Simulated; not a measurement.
A first try at a relaxed scan of one distance of AgHS, SMILES [SH][Ag], using the DFT code, driven from Python.

Script `relaxed_scan_aghs.py`:
```python
import dft as az
import numpy as np


def main() -> None:
    aghs = (
        az.Crystal.molecule()
        .atom('S', (-0.3836, -0.4979, -0.2724))
        .atom('Ag', (1.7306, -0.1355, 0.9352))
        .atom('H', (-1.3579, 0.5685, -0.676))
    )

    base = aghs.calculation()
    base = base.basis(gaussian='def2-SVP')
    base = base.functional('HF')
    base = base.charge(0.5)
    symbols = [site.symbol for site in aghs.cartesian_sites]
    pairs = [(0, 1), (0, 2)]
    print('held (A)   E (eV)        ', '  '.join(f'{symbols[i]}{i}-{symbols[j]}{j}' for i, j in pairs))
    for length in [1.38, 1.5, 1.62, 1.8, 2.02]:
        r = base.relax(constraints=[az.DistanceConstraint((0, 2), at=length)], force_tolerance=0.02, max_steps=60).run().report
        xyz = np.array(r['positions_ang'])
        print(f'{length:6.2f} {r["free_energy_ev"]:14.5f}  ', '  '.join(f'{np.linalg.norm(xyz[i] - xyz[j]):.3f}' for i, j in pairs))


if __name__ == '__main__':
    main()
```

Output of `python relaxed_scan_aghs.py`:
```text
held (A)   E (eV)         S0-Ag1  S0-H2
Traceback (most recent call last):
  File "relaxed_scan_aghs.py", line 27, in <module>
    main()
    ~~~~^^
  File "relaxed_scan_aghs.py", line 21, in main
    r = base.relax(constraints=[az.DistanceConstraint((0, 2), at=length)], force_tolerance=0.02, max_steps=60).run().report
        ~~~~~~~~~~~~~~~~~~~~~~~~~~~~~~~~~~~~~~~~~~~~~~~~~~~~~~~~~~~~~~~~~~~~~~~~~~~~~~~~~~~~~~~~~~~~~~~~~~~~~~~~~~^^
  ...
dft.RefusalError: invalid value for `total_charge`: a molecule in open space takes a whole number
```
(Library frames cut from the traceback.)

Why does it end like this?

The fault: a molecule's charge must be whole. Mended:

```diff
--- before
+++ after
@@ -15,3 +15,2 @@
     base = base.functional('HF')
-    base = base.charge(0.5)
     symbols = [site.symbol for site in aghs.cartesian_sites]
```

The mended script runs so:

```console
$ python relaxed_scan_aghs.py
held (A)   E (eV)         S0-Ag1  S0-H2
DeckWarning: relax.constraints: the input's atoms, or those drawn, lie off the distances that are held; a relaxation that starts there is brought onto them ahead of its first SCF, by positions alone, an atom by 5.99e-2 Å at the most. With the symmetry detection on, the symmetry is detected on the input's atoms as so [...]
  1.38   -14805.41922   2.424  1.380
  1.50   -14805.15091   2.426  1.500
  1.62   -14804.70653   2.426  1.620
  1.80   -14803.91283   2.426  1.800
  2.02   -14802.94057   2.426  2.020
```
(Warnings from the package without file and line, shortened, repeats left out.)

Caveats:
- Total energies depend on the basis set; only differences at equal settings carry meaning.
- The energies are electronic: no zero-point or thermal terms, and the basis set is short of its limit.
- def2 sets replace the cores of elements past krypton by effective core potentials.
- Run time: 20 s on 1 thread of Arm Neoverse V1 (shared host), peak memory 0.17 GiB.
